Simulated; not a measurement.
# YNb: from a guess to a relaxed structure, part 2 of 2

The task: take a trial cell of YNb to zero force and stress.

DFT PBE, scalar-relativistic, plane waves, PAW.

**4. Spin check on a coarse mesh**

Input file input.yaml:

```yaml
crystal:
  lattice:
    - [0.0, 2.9665041243, 2.9665041243]
    - [2.9665041243, 0.0, 2.9665041243]
    - [2.9665041243, 2.9665041243, 0.0]
  atoms:
    - { symbol: "Y", position: [0.5, 0.5, 0.5] }
    - { symbol: Nb, position: [0.0, 0.0, 0.0], spin: 1.0 }
basis:
  ecutwfc: 420
kpoints:
  mp_grid: { grid: [6, 6, 6] }
hamiltonian:
  xc: pbe
scf:
  occupations: { method: gaussian, width: 0.1 }
  lower_state_search: "off"
output:
  forces: true
  stress: true
  eigenvalues: true
  populations: true
magnetization:
  spin_polarized: true
```

Started as:

```bash
dft run input.yaml --threads 1 --pin off --max-ram 2048MiB --backend cpu --events-out ev --progress --plain --runs-dir out
```

Output (excerpt; [...] marks lines left out):

```text
[...]
SCF converged after 18 iterations
Magnetization: 1.0728 μB (12.5364 up, 11.4636 down)
Absolute magnetization: 1.0752 μB (∫|ρ↑−ρ↓|, with the PAW one-centre terms)
Spin contamination: 0.0053 ħ² per cell (⟨S²⟩ above its minimum at these occupations)
Per-site moments (μB) at R_I (Å): [(0.09203455920571439, 1.22368295127375), (0.6794731293102487, 1.22368295127375)]
Free energy (F): -8398.275673 eV
[...]
E sigma→0 (E₀):  -8398.266282 eV
Entropy (-TS):   -0.018781 eV (-9.391 meV/atom)
Fermi energy:    11.625359 eV
[...]
--- Forces (eV/Å), atoms counted from 1 ---
  atom   1  Y      0.00000000     0.00000000    -0.00000000
  atom   2  Nb    -0.00000000     0.00000000     0.00000000
[...]
--- Stress (GPa, compression-positive) ---
       -0.030698      -0.000000       0.000000
       -0.000000      -0.030698       0.000000
        0.000000       0.000000      -0.030698
  P = ⅓ Tr σ = -0.0307 GPa (-0.307 kbar)
--- Band table (eV; the first three rows and the last of 32) ---
  k-point 0 ↑: bands = ["-43.1477", "-30.0114", "-19.2944", "-19.2944", "-19.2944", "-10.0491", "-10.0491", "-10.0491", "6.8087", "9.9843", "9.9843", "10.1936", "10.1936", "10.1936", "17.1632", "17.1632", "17.1632"]
[...]
--- Löwdin populations: 2 sites ---
  site symbol       q [e]    m [muB]
     0      Y     10.8754     0.1276
     1     Nb     13.0630     0.9404
  spilling = 0.002565 (of n_electrons = 24.000000)
```

Wall time 6 s (1 thread of Arm Neoverse N1, shared host); peak memory 0.3 GiB.

Per atom:

```csv
atom,moment in the atom's sphere (μB),Löwdin electrons
Y1,0.09,10.88
Nb2,0.68,13.06
```

The same cell is solved with trial moments on Nb. The largest site moment that stays is 0.68 μB and the cell's total 1.07 μB. The workflow keeps spin only above 0.25 μB on a site, so spin is kept from here on.

**5. Final relaxation**

The end of the coarse run is made exact in the group found at a tolerance of 0.06 Å and reduced to its primitive cell.

Input file input.yaml:

```yaml
crystal:
  lattice:
    - [0.0, 2.9665041243, 2.9665041243]
    - [2.9665041243, 0.0, 2.9665041243]
    - [2.9665041243, 2.9665041243, 0.0]
  atoms:
    - { symbol: "Y", position: [0.5, 0.5, 0.5] }
    - { symbol: Nb, position: [0.0, 0.0, 0.0], spin: 0.75 }
basis:
  ecutwfc: 420
kpoints:
  mp_grid: { grid: [16, 16, 16] }
hamiltonian:
  xc: pbe
scf:
  occupations: { method: gaussian, width: 0.1 }
output:
  forces: true
  stress: true
  eigenvalues: true
  populations: true
magnetization:
  spin_polarized: true
relax:
  adjacent_minimum: "off"
  f_tol: 0.01
  max_steps: 80
  cell: { stress_tol: 0.05 }
```

Started as:

```bash
dft run input.yaml --threads 1 --pin off --max-ram 2048MiB --backend cpu --events-out ev --progress --plain --runs-dir out
```

Output (excerpt; [...] marks lines left out):

```text
Warning: RAYON_NUM_THREADS=1 ignored (pool sized by the plan → 1); use --threads N
[...]
[... 4 set-up lines as earlier in the session ...]
[...]
Crystal: 2 atoms, lattice volume = 52.211 Å³
Basis set: ecut = 420 eV, 965 PW (Γ), exchange–correlation on 60×60×60 points (8 copies of the dense FFT grid, shifted against one another)
Bands: 17, of which v1, the nominal top of the filled ones, is band 12 counted from 1 (11 counted from 0)
[... 1 set-up line as earlier in the session ...]
Space group: Fm-3m (ITA 225), of the structure as read, at distance tolerance 3.7e-5 Å
Magnetic group: BNS 225.116 (UNI 1618), of the structure as read, at distance tolerance 3.7e-5 Å
k-points: 145 of 4096
[...]
Starting moments: Σ|m| = 0.75 μB on 1 of 2 sites
[...]
--- Band table (eV; the first three rows and the last of 290) ---
  k-point 0 ↑: bands = ["-42.9021", "-29.8353", "-19.0292", "-19.0292", "-19.0292", "-9.8727", "-9.8727", "-9.8727", "7.0089", "10.2384", "10.2384", "10.4106", "10.4106", "10.4106", "17.4147", "17.4147", "17.4147"]
[...]
--- Relaxed structure (3 steps of the walk, 3 accepted, 1 SCFs on fresh bases) ---
  F+E_penalty+E_count = -8398.28067981 eV   max|allowed force component| = 1.190e-29 eV/Å   (the final SCF, on the basis selected at the relaxed cell)
  cell:  # Å, volume = 51.7498 Å³
    - [1.910764512335846e-34, 2.957737858669212, 2.957737858669212]
    - [2.957737858669212, -1.2101508578127028e-34, 2.957737858669212]
    - [2.957737858669212, 2.957737858669212, -1.5923037602798716e-34]
  atoms:
    - { symbol: Y, position: [0.5, 0.5, 0.5] }
    - { symbol: Nb, position: [2.7051059986554557e-36, -2.2824331863739688e-36, -2.789640561119503e-36] }
--- Löwdin populations: 2 sites ---
  site symbol       q [e]    m [muB]
     0      Y     10.8732     0.0449
     1     Nb     13.0614     0.3056
  spilling = 0.002729 (of n_electrons = 24.000000)
```

Wall time 2.2 min (1 thread of Arm Neoverse N1, shared host); peak memory 0.51 GiB.

Relaxation path:

```
step  energy from step 1 (eV/cell)  largest force component (eV/Å)  pressure (GPa)  volume (Å³)
   1                        0.0000                          0.0000           -0.44        52.21
   2                       -0.0006                          0.0000            0.17        51.58
   3                       -0.0007                          0.0000            0.00        51.75
   4                       -0.0006                          0.0000            0.00        51.75
```

Step 1 is the start. Step 4 repeats the geometry before it on a plane-wave basis chosen anew for that cell, so its energy need not be comparable with the rows above.

Lengths and angles in the start's conventional setting:

|  | before | after | change |
| --- | --- | --- | --- |
| a (Å) | 5.933 | 5.915 | -0.3 % |
| b (Å) | 5.933 | 5.915 | -0.3 % |
| c (Å) | 5.933 | 5.915 | -0.3 % |
| volume (Å³/atom) | 26.11 | 25.87 | -0.9 % |
| shortest distance (Å) | 2.967 | 2.958 | -0.3 % |
| space group (0.01 Å) | Fm-3m | Fm-3m | same |

Forces and stress were held to the start's 48 operations: a distortion of lower symmetry was not tested.

Per atom:

```csv
atom,moment in the atom's sphere (μB),Löwdin electrons
Y1,0.03,10.87
Nb2,0.22,13.06
```

**6. Results**

This closing draws on all 2 parts. Changes of volume or cell count from the first structure of part 1.

| quantity | value |
| --- | --- |
| symmetry at the end (tolerance 0.05 Å) | space group Fm-3m (No. 225) |
| conventional cell | a = 5.915 Å, b = 5.915 Å, c = 5.915 Å, α = 90.00°, β = 90.00°, γ = 90.00° |
| volume | 25.87 Å³/atom |
| energy over the elements | +1.34 eV/atom |
| gap on the mesh | none (metal) |
| total moment | 0.35 μB/cell |

**Reading.** The space group Fm-3m (No. 225) is kept, and the volume per atom grows by 35.4 % from the first guess. With a positive formation energy it can't be a ground state. No finished test with a distortion of lower symmetry is shown, so the end may be a saddle point. Other magnetic orders were not searched.
